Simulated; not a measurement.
# Cs3CuTe3: a trial structure relaxed, part 3 of 3

Where does this trial cell of Cs3CuTe3 go when cell and atoms are let free?

DFT PBE, scalar-relativistic, plane waves, PAW.

## Step 4: Final relaxation

The end of the coarse run is made exact in the group found at a tolerance of 0.06 Å and reduced to its primitive cell.

input.yaml

```yaml
crystal:
  lattice:
    - [7.4080620806, 0.0, 0.0]
    - [0.0, 7.4080620806, 0.0]
    - [0.0, 0.0, 7.4080620806]
  atoms:
    - { symbol: Cs, position: [0.0, 0.5, 0.5] }
    - { symbol: Cs, position: [0.5, 0.5, 0.0] }
    - { symbol: Cs, position: [0.5, 0.0, 0.5] }
    - { symbol: Cu, position: [0.5, 0.5, 0.5] }
    - { symbol: Te, position: [0.0, 0.5, 0.0] }
    - { symbol: Te, position: [0.5, 0.0, 0.0] }
    - { symbol: Te, position: [0.0, 0.0, 0.5] }
basis:
  ecutwfc: 420
kpoints:
  mp_grid: { grid: [6, 6, 6] }
hamiltonian:
  xc: pbe
scf:
  occupations: { method: gaussian, width: 0.1 }
output:
  forces: true
  stress: true
  eigenvalues: true
relax:
  adjacent_minimum: "off"
  f_tol: 0.01
  max_steps: 80
  cell: { stress_tol: 0.05 }
```

Started as:

```console
$ dft run input.yaml --threads 1 --pin off --max-ram 2048MiB --backend cpu --events-out ev --progress --plain --runs-dir out
```

The log of the run:

```text
Warning: RAYON_NUM_THREADS=1 ignored (pool sized by the plan → 1); use --threads N
Engine: dft, aarch64-unknown-linux-gnu
Pseudopotentials: kind: paw
Pseudopotential: Cs, paw, valence charge 9, recommended cutoff 420 eV (normal), Cs.paw
Pseudopotential: Cu, paw, valence charge 19, recommended cutoff 420 eV (normal), Cu.paw
Pseudopotential: Te, paw, valence charge 16, recommended cutoff 420 eV (normal), Te.paw
Functional definition: PBE
  parameter kappa = 0.804
  parameter beta = 0.06672455060314922
  exchange = pbe_x(kappa = kappa, mu = beta*pi^2/3)
  correlation = pbe_c(beta = beta)
Crystal: 7 atoms, lattice volume = 406.550 Å³
Basis set: ecut = 420 eV, 8025 PW (Γ), exchange–correlation on 100×100×100 points (8 copies of the dense FFT grid, shifted against one another)
Bands: 57, of which v1, the nominal top of the filled ones, is band 47 counted from 1 (46 counted from 0)
Symmetry: 48 space group operations
Space group: Pm-3m (ITA 221), of the structure as read, at distance tolerance 7.4e-5 Å
k-points: 20 of 216
Non-local potential: Cs, projectors of the file, l = 0: 3, l = 1: 2, l = 2: 2, l = 3: 2
Non-local potential: Cu, projectors of the file, l = 0: 3, l = 1: 2, l = 2: 3, l = 3: 1
Non-local potential: Te, projectors of the file, l = 0: 2, l = 1: 2, l = 2: 2, l = 3: 2
PAW form: soft (Blöchl's): semilocal exchange-correlation on the pseudo side does not see the compensation charge
PAW one-centre angular grid: Cs, 194 points (default); XC on 64 Gauss nodes
PAW one-centre angular grid: Cu, 590 points (default); XC on 64 Gauss nodes
PAW one-centre angular grid: Te, 590 points (default); XC on 64 Gauss nodes
Initial density: superposition of atomic densities (neutral atoms: chi_scale 0, normalization atom), corrected by the library's trained network
Initial wavefunctions: pseudopotential atomic-orbital guess
Functional: x = pbe(κ = 0.804, μ = 0.2195149727645171), c = pbe(β = 0.06672455060314922)
SCF iter   1: F=—  HF=-44575.977875 eV  |F-HF|=—  |Δ(HF+E_count)|=         —  Δρ=1.03e-2  dr2=1.63e0  ethr=1.77e-3  ⟨swp⟩=10.7  Hψ=5214  notcnv=0  defer=19
preconditioner: auto → LDOS  [metal: Δε(μ)=0.009 eV  Ē_g=7.720 eV  σ=0.100 eV  W_gap=0.05  n_scr=80 (ndim 8)  ℏωp=13.0 eV  f_vac=0.176  D(μ)=13.99/eV (n_scr^D=92)  β→1.0]
SCF iter   2: F=—  HF=-44581.306172 eV  |F-HF|=—  |Δ(HF+E_count)|=    5.33e0  Δρ=1.95e-1  dr2=1.87e2  ethr=1.73e-3  ⟨swp⟩=4.1  Hψ=1953  notcnv=0  defer=49  recentre
SCF iter   3: F=—  HF=-44575.831142 eV  |F-HF|=—  |Δ(HF+E_count)|=    5.48e0  Δρ=7.69e-3  dr2=1.10e0  ethr=1.73e-3  ⟨swp⟩=4.0  Hψ=1888  notcnv=0  defer=37
SCF iter   4: F=—  HF=-44575.712277 eV  |F-HF|=—  |Δ(HF+E_count)|=   1.19e-1  Δρ=6.09e-3  dr2=3.22e-1  ethr=1.17e-3  ⟨swp⟩=1.4  Hψ=1317  notcnv=0  defer=53
SCF iter   5: F=—  HF=-44575.707512 eV  |F-HF|=—  |Δ(HF+E_count)|=   4.76e-3  Δρ=5.47e-3  dr2=4.00e-1  ethr=3.42e-4  ⟨swp⟩=2.0  Hψ=1164  notcnv=0  defer=53
SCF iter   6: F=—  HF=-44575.690989 eV  |F-HF|=—  |Δ(HF+E_count)|=   1.65e-2  Δρ=2.52e-3  dr2=1.29e-1  ethr=3.42e-4  ⟨swp⟩=1.1  Hψ=1311  notcnv=0  defer=52
SCF iter   7: F=—  HF=-44575.692237 eV  |F-HF|=—  |Δ(HF+E_count)|=   1.25e-3  Δρ=2.67e-3  dr2=1.35e-1  ethr=1.37e-4  ⟨swp⟩=1.0  Hψ=1088  notcnv=0  defer=52
SCF iter   8: F=—  HF=-44575.694610 eV  |F-HF|=—  |Δ(HF+E_count)|=   2.37e-3  Δρ=2.46e-3  dr2=1.74e-1  ethr=1.37e-4  ⟨swp⟩=1.0  Hψ=1088  notcnv=0  defer=52
SCF iter   9: F=—  HF=-44575.689535 eV  |F-HF|=—  |Δ(HF+E_count)|=   5.07e-3  Δρ=1.84e-3  dr2=9.89e-2  ethr=1.37e-4  ⟨swp⟩=1.0  Hψ=1088  notcnv=0  defer=52
SCF iter  10: F=—  HF=-44575.688432 eV  |F-HF|=—  |Δ(HF+E_count)|=   1.10e-3  Δρ=1.67e-3  dr2=8.13e-2  ethr=1.05e-4  ⟨swp⟩=1.0  Hψ=1101  notcnv=0  defer=52
SCF iter  11: F=—  HF=-44575.687285 eV  |F-HF|=—  |Δ(HF+E_count)|=   1.15e-3  Δρ=1.46e-3  dr2=6.22e-2  ethr=8.65e-5  ⟨swp⟩=1.0  Hψ=1088  notcnv=0  defer=52
SCF iter  12: F=—  HF=-44575.684374 eV  |F-HF|=—  |Δ(HF+E_count)|=   2.91e-3  Δρ=7.84e-4  dr2=1.56e-2  ethr=6.62e-5  ⟨swp⟩=1.0  Hψ=1088  notcnv=0  defer=52
SCF iter  13: F=—  HF=-44575.683538 eV  |F-HF|=—  |Δ(HF+E_count)|=   8.37e-4  Δρ=1.97e-4  dr2=4.07e-4  ethr=1.66e-5  ⟨swp⟩=1.0  Hψ=1088  notcnv=0  defer=52
SCF iter  14: F=—  HF=-44575.683497 eV  |F-HF|=—  |Δ(HF+E_count)|=   4.04e-5  Δρ=1.21e-4  dr2=1.22e-4  ethr=4.33e-7  ⟨swp⟩=1.4  Hψ=1097  notcnv=0  defer=52
SCF iter  15: F=—  HF=-44575.683534 eV  |F-HF|=—  |Δ(HF+E_count)|=   3.72e-5  Δρ=7.99e-5  dr2=3.26e-5  ethr=1.30e-7  ⟨swp⟩=2.0  Hψ=1353  notcnv=0  defer=52
SCF iter  16: F=—  HF=-44575.683187 eV  |F-HF|=—  |Δ(HF+E_count)|=   3.48e-4  Δρ=2.10e-5  dr2=2.85e-6  ethr=3.47e-8  ⟨swp⟩=2.0  Hψ=1299  notcnv=0  defer=52
SCF iter  17: F=—  HF=-44575.683188 eV  |F-HF|=—  |Δ(HF+E_count)|=   1.57e-6  Δρ=8.44e-6  dr2=1.19e-6  ethr=3.03e-9  ⟨swp⟩=2.0  Hψ=1508  notcnv=0  defer=52
SCF iter  18: F=-44575.683188 eV  HF=-44575.683188 eV  |F-HF|=5.07e-9  |Δ(HF+E_count)|=   4.62e-8  Δρ=2.85e-6  dr2=1.99e-8  ethr=1.06e-10  ⟨swp⟩=14.2  Hψ=5467  notcnv=0
SCF 1 converged in 18 iterations: F = -44575.683188 eV  dr2 = 1.99e-8
relax step   1: F+E_penalty+E_count = -44575.68318839 eV  Δ(F+E_penalty+E_count) = +0.000e0 eV  max|allowed force component| = 3.216e-29 eV/Å  Δτ_max = 0.0000 Å  P = +0.401 GPa  Ω = 406.550 Å³  (18 SCF iters, dr2 threshold 1.00e-7 eV, accepted)
Crystal: 7 atoms, lattice volume = 413.152 Å³
Basis set: ecut = 420 eV, 8121 PW (Γ), exchange–correlation on 100×100×100 points (8 copies of the dense FFT grid, shifted against one another)
Initial density: handed on by an earlier stage of this run
Initial wavefunctions: those handed on with the density
iter 1 solved again at ethr=1.08e-5 eV; its pass at ethr=3.10e-3 eV (dr2=1.01e-2 eV) is discarded
SCF iter   1: F=—  HF=-44575.698292 eV  |F-HF|=—  |Δ(HF+E_count)|=         —  Δρ=7.99e-4  dr2=1.02e-2  ethr=1.08e-5  ⟨swp⟩=2.0  Hψ=4807  notcnv=0
preconditioner: auto → LDOS  [metal: Δε(μ)=0.002 eV  Ē_g=7.645 eV  σ=0.100 eV  W_gap=0.01  n_scr=80 (ndim 8)  ℏωp=12.9 eV  f_vac=0.183  D(μ)=28.68/eV (n_scr^D=304)  β→1.0]
SCF iter   2: F=—  HF=-44575.700219 eV  |F-HF|=—  |Δ(HF+E_count)|=   1.93e-3  Δρ=2.55e-3  dr2=2.47e-2  ethr=1.08e-5  ⟨swp⟩=2.0  Hψ=2054  notcnv=0  recentre
SCF iter   3: F=—  HF=-44575.697606 eV  |F-HF|=—  |Δ(HF+E_count)|=   2.61e-3  Δρ=3.70e-4  dr2=2.57e-3  ethr=1.08e-5  ⟨swp⟩=2.1  Hψ=2036  notcnv=0
SCF iter   4: F=—  HF=-44575.697449 eV  |F-HF|=—  |Δ(HF+E_count)|=   1.56e-4  Δρ=4.11e-4  dr2=9.89e-4  ethr=2.74e-6  ⟨swp⟩=2.0  Hψ=1433  notcnv=0
SCF iter   5: F=—  HF=-44575.697350 eV  |F-HF|=—  |Δ(HF+E_count)|=   9.88e-5  Δρ=5.86e-5  dr2=3.22e-5  ethr=1.05e-6  ⟨swp⟩=2.0  Hψ=1193  notcnv=0
SCF iter   6: F=—  HF=-44575.696981 eV  |F-HF|=—  |Δ(HF+E_count)|=   3.70e-4  Δρ=8.95e-5  dr2=6.06e-5  ethr=3.42e-8  ⟨swp⟩=2.0  Hψ=1611  notcnv=0
SCF iter   7: F=—  HF=-44575.696976 eV  |F-HF|=—  |Δ(HF+E_count)|=   4.04e-6  Δρ=2.92e-5  dr2=3.86e-6  ethr=3.42e-8  ⟨swp⟩=2.0  Hψ=1231  notcnv=0
SCF iter   8: F=-44575.696976 eV  HF=-44575.696976 eV  |F-HF|=1.38e-7  |Δ(HF+E_count)|=   6.21e-7  Δρ=4.98e-6  dr2=1.93e-7  ethr=4.28e-10  ⟨swp⟩=10.1  Hψ=5570  notcnv=0
SCF 2 converged in 8 iterations: F = -44575.696976 eV  dr2 = 1.93e-7
relax step   2: F+E_penalty+E_count = -44575.69697570 eV  Δ(F+E_penalty+E_count) = -1.379e-2 eV  max|allowed force component| = 3.328e-29 eV/Å  Δτ_max = 0.0000 Å  P = +0.286 GPa  Ω = 413.152 Å³  energy of the carried Pulay correction = -3.372e-4 eV  (8 SCF iters, dr2 threshold 4.02e-7 eV, accepted)
Crystal: 7 atoms, lattice volume = 430.465 Å³
Basis set: ecut = 420 eV, 8385 PW (Γ), exchange–correlation on 100×100×100 points (8 copies of the dense FFT grid, shifted against one another)
iter 1 solved again at ethr=8.50e-5 eV; its pass at ethr=3.10e-3 eV (dr2=7.99e-2 eV) is discarded
SCF iter   1: F=—  HF=-44575.719857 eV  |F-HF|=—  |Δ(HF+E_count)|=         —  Δρ=2.14e-3  dr2=8.20e-2  ethr=8.50e-5  ⟨swp⟩=2.1  Hψ=4912  notcnv=0
preconditioner: auto → LDOS  [metal: Δε(μ)=0.002 eV  Ē_g=7.627 eV  σ=0.100 eV  W_gap=0.01  n_scr=80 (ndim 8)  ℏωp=12.7 eV  f_vac=0.197  D(μ)=31.21/eV (n_scr^D=340)  β→1.0]
SCF iter   2: F=—  HF=-44575.739417 eV  |F-HF|=—  |Δ(HF+E_count)|=   1.96e-2  Δρ=1.31e-2  dr2=7.80e-1  ethr=8.50e-5  ⟨swp⟩=2.0  Hψ=2139  notcnv=0  recentre
SCF iter   3: F=—  HF=-44575.716324 eV  |F-HF|=—  |Δ(HF+E_count)|=   2.31e-2  Δρ=1.15e-3  dr2=3.09e-2  ethr=8.50e-5  ⟨swp⟩=2.0  Hψ=2213  notcnv=0
SCF iter   4: F=—  HF=-44575.714241 eV  |F-HF|=—  |Δ(HF+E_count)|=   2.08e-3  Δρ=7.04e-4  dr2=5.52e-3  ethr=3.29e-5  ⟨swp⟩=1.0  Hψ=1093  notcnv=0
SCF iter   5: F=—  HF=-44575.713221 eV  |F-HF|=—  |Δ(HF+E_count)|=   1.02e-3  Δρ=4.65e-4  dr2=2.32e-3  ethr=5.87e-6  ⟨swp⟩=2.0  Hψ=1175  notcnv=0
SCF iter   6: F=—  HF=-44575.712757 eV  |F-HF|=—  |Δ(HF+E_count)|=   4.64e-4  Δρ=2.96e-4  dr2=5.00e-4  ethr=2.47e-6  ⟨swp⟩=2.0  Hψ=1353  notcnv=0
SCF iter   7: F=—  HF=-44575.712800 eV  |F-HF|=—  |Δ(HF+E_count)|=   4.28e-5  Δρ=1.23e-4  dr2=8.39e-5  ethr=5.32e-7  ⟨swp⟩=2.0  Hψ=1255  notcnv=0
SCF iter   8: F=—  HF=-44575.712395 eV  |F-HF|=—  |Δ(HF+E_count)|=   4.05e-4  Δρ=1.03e-4  dr2=5.54e-5  ethr=8.92e-8  ⟨swp⟩=1.0  Hψ=1093  notcnv=0
SCF iter   9: F=—  HF=-44575.712392 eV  |F-HF|=—  |Δ(HF+E_count)|=   3.16e-6  Δρ=5.28e-5  dr2=1.36e-5  ethr=5.90e-8  ⟨swp⟩=1.1  Hψ=1094  notcnv=0
SCF iter  10: F=-44575.712390 eV  HF=-44575.712391 eV  |F-HF|=8.92e-8  |Δ(HF+E_count)|=   9.81e-7  Δρ=3.63e-6  dr2=1.70e-7  ethr=2.17e-10  ⟨swp⟩=12.1  Hψ=6441  notcnv=0
SCF 3 converged in 10 iterations: F = -44575.712390 eV  dr2 = 1.70e-7
relax step   3: F+E_penalty+E_count = -44575.71239049 eV  Δ(F+E_penalty+E_count) = -1.541e-2 eV  max|allowed force component| = 1.367e-29 eV/Å  Δτ_max = 0.0000 Å  P = +0.025 GPa  Ω = 430.465 Å³  energy of the carried Pulay correction = -1.196e-3 eV  (10 SCF iters, dr2 threshold 2.04e-7 eV, accepted)
Basis set: ecut = 420 eV, 8385 PW (Γ), exchange–correlation on 108×108×108 points (8 copies of the dense FFT grid, shifted against one another)
Initial wavefunctions: pseudopotential atomic-orbital guess (no wavefunctions were taken with the density)
iter 1 solved again at ethr=3.02e-7 eV; its pass at ethr=3.10e-3 eV (dr2=2.84e-4 eV) is discarded
SCF iter   1: F=—  HF=-44575.688041 eV  |F-HF|=—  |Δ(HF+E_count)|=         —  Δρ=2.59e-4  dr2=3.14e-5  ethr=3.02e-7  ⟨swp⟩=4.5  Hψ=8387  notcnv=0  defer=1
preconditioner: auto → LDOS  [metal: Δε(μ)=0.004 eV  Ē_g=7.635 eV  σ=0.100 eV  W_gap=0.02  n_scr=80 (ndim 8)  ℏωp=12.7 eV  f_vac=0.197  D(μ)=29.52/eV (n_scr^D=304)  β→1.0]
SCF iter   2: F=—  HF=-44575.713310 eV  |F-HF|=—  |Δ(HF+E_count)|=   2.53e-2  Δρ=1.09e-4  dr2=4.99e-5  ethr=3.34e-8  ⟨swp⟩=3.0  Hψ=1839  notcnv=0
SCF iter   3: F=—  HF=-44575.713319 eV  |F-HF|=—  |Δ(HF+E_count)|=   8.68e-6  Δρ=1.07e-4  dr2=4.64e-5  ethr=3.34e-8  ⟨swp⟩=2.0  Hψ=2065  notcnv=0
SCF iter   4: F=—  HF=-44575.713295 eV  |F-HF|=—  |Δ(HF+E_count)|=   2.44e-5  Δρ=2.08e-5  dr2=2.10e-6  ethr=3.34e-8  ⟨swp⟩=2.0  Hψ=2000  notcnv=0
SCF iter   5: F=—  HF=-44575.713424 eV  |F-HF|=—  |Δ(HF+E_count)|=   1.29e-4  Δρ=1.11e-5  dr2=1.06e-6  ethr=2.24e-9  ⟨swp⟩=2.0  Hψ=1350  notcnv=0
SCF iter   6: F=—  HF=-44575.713454 eV  |F-HF|=—  |Δ(HF+E_count)|=   2.99e-5  Δρ=6.25e-6  dr2=1.22e-7  ethr=1.13e-9  ⟨swp⟩=2.0  Hψ=1663  notcnv=0
SCF iter   7: F=—  HF=-44575.713454 eV  |F-HF|=—  |Δ(HF+E_count)|=   6.21e-7  Δρ=2.70e-6  dr2=3.33e-8  ethr=1.30e-10  ⟨swp⟩=2.0  Hψ=2059  notcnv=0
SCF iter   8: F=—  HF=-44575.713454 eV  |F-HF|=—  |Δ(HF+E_count)|=   7.38e-9  Δρ=2.01e-6  dr2=1.81e-8  ethr=3.54e-11  ⟨swp⟩=1.0  Hψ=1140  notcnv=0
SCF iter   9: F=—  HF=-44575.713454 eV  |F-HF|=—  |Δ(HF+E_count)|=  6.55e-11  Δρ=2.40e-7  dr2=4.87e-10  ethr=1.92e-11  ⟨swp⟩=2.0  Hψ=1398  notcnv=0
SCF iter  10: F=—  HF=-44575.713454 eV  |F-HF|=—  |Δ(HF+E_count)|=  2.98e-10  Δρ=1.57e-7  dr2=1.27e-10  ethr=1.00e-12  ⟨swp⟩=2.0  Hψ=1395  notcnv=0
SCF iter  11: F=-44575.713454 eV  HF=-44575.713454 eV  |F-HF|=6.55e-11  |Δ(HF+E_count)|=  2.04e-10  Δρ=3.66e-8  dr2=1.33e-11  ethr=1.00e-12  ⟨swp⟩=9.6  Hψ=4626  notcnv=0
SCF 4 converged in 11 iterations: F = -44575.713454 eV  dr2 = 1.33e-11
relax step   4: F+E_penalty+E_count = -44575.71345446 eV  Δ(F+E_penalty+E_count) = -1.064e-3 eV  max|allowed force component| = 5.409e-30 eV/Å  Δτ_max = 0.0000 Å  P = +0.023 GPa  Ω = 430.465 Å³  stress off target by 2.28e-2 GPa  SCF on the basis re-selected at this cell (its energy is not comparable with the rows above)  (11 SCF iters)
basis re-selected at this cell: Δ(F+E_penalty+E_count) = -1.064e-3 eV, ΔP = -0.002 GPa vs the last step (what re-selecting the basis moved, of the pressure what is left beyond the Pulay correction that the steps carried, after the strain that the cell walked since its last selection, with what the two solves' SCF thresholds leave and, on support functions, any second-order correction that the steps lacked; it is no measure of the basis error at this ecutwfc). The dense FFT grid was sized anew with the basis: this SCF ran on 54×54×54 points, the steps before it on 50×50×50, so part of this shift can come from that change (see relax.cell in the input reference). This SCF's stress stands 2.28e-2 GPa from its target on what of the cell is left free (relax.cell.stress_tol is 5.00e-2 GPa) and its largest allowed force component is 5.41e-30 eV/Å (relax.f_tol is 1.00e-2 eV/Å): within both
SCF converged after 11 iterations
Free energy (F): -44575.713454 eV
Harris-Foulkes:  -44575.713454 eV  (|F-HF|=6.55e-11)
Internal energy: -44575.565755 eV  (E = F + TS)
E sigma→0 (E₀):  -44575.639605 eV
Entropy (-TS):   -0.147700 eV (-21.100 meV/atom)
Fermi energy:    1.856728 eV
--- Per-component energies (eV) ---
  E_band       = -1836.627651
  E_kinetic    = 1267.156638
  E_local      = -13416.919231  (includes V_loc(G=0)·N_el)
  E_nonlocal   = -436.744032
  E_hartree    = 6612.224795
  E_xc         = -977.193495
  E_vxc        = -795.779443  (∫ρ·V_xc dr)
  E_paw        = -30863.225805  (= ΣΔE_a)
  E_vpaw       = -1678.791100  (= ΣTr[D̂ρ^β])
  E_aug_tail   = -0.000245  (compensation charges beyond the density's cutoff)
  E_ewald      = -6760.864380
  E_smearing   = -0.147700  (= −TS)
  E_closure    = 0.000000  (closes the sum)
  Σ components = -44575.713454   (vs F -44575.713454, Δ=0.00e0)
--- Forces (eV/Å), atoms counted from 1 ---
  atom   1  Cs     0.00000000     0.00000000     0.00000000
  atom   2  Cs     0.00000000     0.00000000     0.00000000
  atom   3  Cs     0.00000000     0.00000000     0.00000000
  atom   4  Cu     0.00000000     0.00000000     0.00000000
  atom   5  Te     0.00000000    -0.00000000    -0.00000000
  atom   6  Te    -0.00000000     0.00000000     0.00000000
  atom   7  Te     0.00000000    -0.00000000    -0.00000000
  max |Σ_I F_I| component: 2.10e-29 eV/Å
--- Stress (GPa, compression-positive) ---
        0.022820       0.000000      -0.000000
        0.000000       0.022820      -0.000000
       -0.000000      -0.000000       0.022820
  P = ⅓ Tr σ = 0.0228 GPa (0.228 kbar)
--- Band table (eV; the first three rows and the last of 20) ---
  k-point 0: bands = ["-108.2564", "-65.6730", "-65.6730", "-65.6730", "-33.5198", "-33.5198", "-33.5198", "-33.4758", "-33.4758", "-33.4758", "-33.4758", "-33.4758", "-33.4758", "-33.3507", "-33.3507", "-33.3507", "-33.3473", "-33.3473", "-33.3473", "-18.9334", "-18.9226", "-18.9226", "-7.3027", "-7.2300", "-7.2300", "-5.9196", "-5.9196", "-5.9196", "-5.8039", "-5.8039", "-5.8039", "-5.7685", "-5.7685", "-5.7685", "1.1872", "1.4032", "1.4032", "1.4265", "1.4265", "1.4265", "1.4994", "1.4994", "1.4994", "1.9030", "1.9030", "1.9030", "2.0006", "2.0006", "2.0006", "5.7577", "5.7577", "5.7577", "6.0095", "6.3059", "6.3059", "6.3059", "7.1937"]
  k-point 1: bands = ["-108.2564", "-65.6730", "-65.6730", "-65.6730", "-33.5198", "-33.5198", "-33.5198", "-33.4758", "-33.4758", "-33.4758", "-33.4758", "-33.4758", "-33.4758", "-33.3507", "-33.3507", "-33.3507", "-33.3473", "-33.3473", "-33.3473", "-18.9328", "-18.9232", "-18.9226", "-7.3229", "-7.2619", "-7.2419", "-5.9143", "-5.9143", "-5.8965", "-5.8055", "-5.8055", "-5.7720", "-5.7720", "-5.7464", "-5.7367", "1.1977", "1.4022", "1.4133", "1.4212", "1.4212", "1.4266", "1.4947", "1.5133", "1.5133", "1.7584", "1.8893", "1.8893", "1.8952", "1.9816", "1.9816", "5.7045", "5.7245", "5.7245", "5.8051", "6.3359", "6.4409", "6.4409", "7.0549"]
  k-point 2: bands = ["-108.2564", "-65.6730", "-65.6730", "-65.6730", "-33.5198", "-33.5198", "-33.5198", "-33.4758", "-33.4758", "-33.4758", "-33.4758", "-33.4758", "-33.4758", "-33.3507", "-33.3507", "-33.3507", "-33.3473", "-33.3473", "-33.3473", "-18.9311", "-18.9249", "-18.9226", "-7.3713", "-7.3200", "-7.2520", "-5.9022", "-5.9022", "-5.8779", "-5.8113", "-5.8113", "-5.7782", "-5.7782", "-5.6496", "-5.6358", "1.1293", "1.3924", "1.4133", "1.4133", "1.4183", "1.4268", "1.5009", "1.5419", "1.5419", "1.5719", "1.7442", "1.8548", "1.8548", "1.9488", "1.9488", "5.1137", "5.6616", "5.6616", "5.9292", "6.6706", "6.7760", "6.7983", "6.7983"]
  k-point 19: bands = ["-108.2564", "-65.6730", "-65.6730", "-65.6730", "-33.5198", "-33.5198", "-33.5198", "-33.4758", "-33.4758", "-33.4758", "-33.4758", "-33.4758", "-33.4758", "-33.3507", "-33.3507", "-33.3507", "-33.3473", "-33.3473", "-33.3473", "-18.9260", "-18.9260", "-18.9260", "-7.4730", "-7.4730", "-7.4730", "-6.0021", "-5.8053", "-5.8053", "-5.7174", "-5.7174", "-5.7174", "-5.4787", "-5.4787", "-5.4787", "0.9934", "1.0394", "1.0394", "1.0394", "1.4433", "1.4433", "1.4433", "1.4612", "1.4612", "1.4742", "1.4742", "1.4742", "1.9716", "1.9716", "2.0090", "4.8439", "4.8439", "4.8439", "7.1689", "7.1689", "7.1689", "7.8050", "7.9373"]
--- Relaxed structure (3 steps of the walk, 3 accepted, 1 SCFs on fresh bases) ---
  F+E_penalty+E_count = -44575.71345446 eV   max|allowed force component| = 5.409e-30 eV/Å   (the final SCF, on the basis selected at the relaxed cell)
  cell:  # Å, volume = 430.4651 Å³
    - [7.550562433431886, 2.1746958955372537e-33, -3.851859888774472e-34]
    - [1.147533258530728e-33, 7.550562433431886, 0.0]
    - [-3.851859888774472e-34, 0.0, 7.550562433431886]
  atoms:
    - { symbol: Cs, position: [1.3272094265610614e-45, 0.5, 0.5] }
    - { symbol: Cs, position: [0.5, 0.5, -1.8014968698963417e-46] }
    - { symbol: Cs, position: [0.5, 5.642740855946643e-47, 0.5] }
    - { symbol: Cu, position: [0.5, 0.5, 0.5] }
    - { symbol: Te, position: [-2.0537524032348431e-47, 0.5, -6.755663381513257e-48] }
    - { symbol: Te, position: [0.5, 3.7269031117525576e-46, 5.629911585338201e-47] }
    - { symbol: Te, position: [6.927378486205356e-46, 1.244168006095358e-46, 0.5] }
```

It took 5.4 min on 1 thread of Arm Neoverse N1, shared host; peak memory 0.82 GiB.

Step by step:

```
step  energy from step 1 (eV/cell)  largest force component (eV/Å)  pressure (GPa)  volume (Å³)
   1                        0.0000                          0.0000            0.40       406.55
   2                       -0.0138                          0.0000            0.29       413.15
   3                       -0.0292                          0.0000            0.02       430.46
   4                       -0.0303                          0.0000            0.02       430.46
```

Step 1 is the start. Step 4 repeats the geometry before it on a plane-wave basis chosen anew for that cell, so its energy need not be comparable with the rows above.

|  | before | after | change |
| --- | --- | --- | --- |
| a (Å) | 7.408 | 7.551 | +1.9 % |
| b (Å) | 7.408 | 7.551 | +1.9 % |
| c (Å) | 7.408 | 7.551 | +1.9 % |
| volume (Å³/atom) | 58.08 | 61.50 | +5.9 % |
| shortest distance (Å) | 3.704 | 3.775 | +1.9 % |
| space group (0.01 Å) | Pm-3m | Pm-3m | same |

The run keeps the 48 symmetry operations of the start, so it could not have lowered the symmetry.

## Step 5: Outcome

This closing draws on all 3 parts. Changes of volume or cell count from the first structure of part 1.

```
                              quantity                                                                      value
symmetry at the end (tolerance 0.05 Å)                                                space group Pm-3m (No. 221)
                     conventional cell  a = 7.551 Å, b = 7.551 Å, c = 7.551 Å, α = 90.00°, β = 90.00°, γ = 90.00°
                                volume                                                              61.50 Å³/atom
              energy over the elements                                                              +0.24 eV/atom
                       gap on the mesh                                                               none (metal)
```

In words: The space group Pm-3m (No. 221) is kept, and the volume per atom grows by 49.5 % from the first guess. With a positive formation energy it can't be a ground state. No finished test with a distortion of lower symmetry is shown, so the end may be a saddle point. The runs treat Te without spin-orbit coupling.
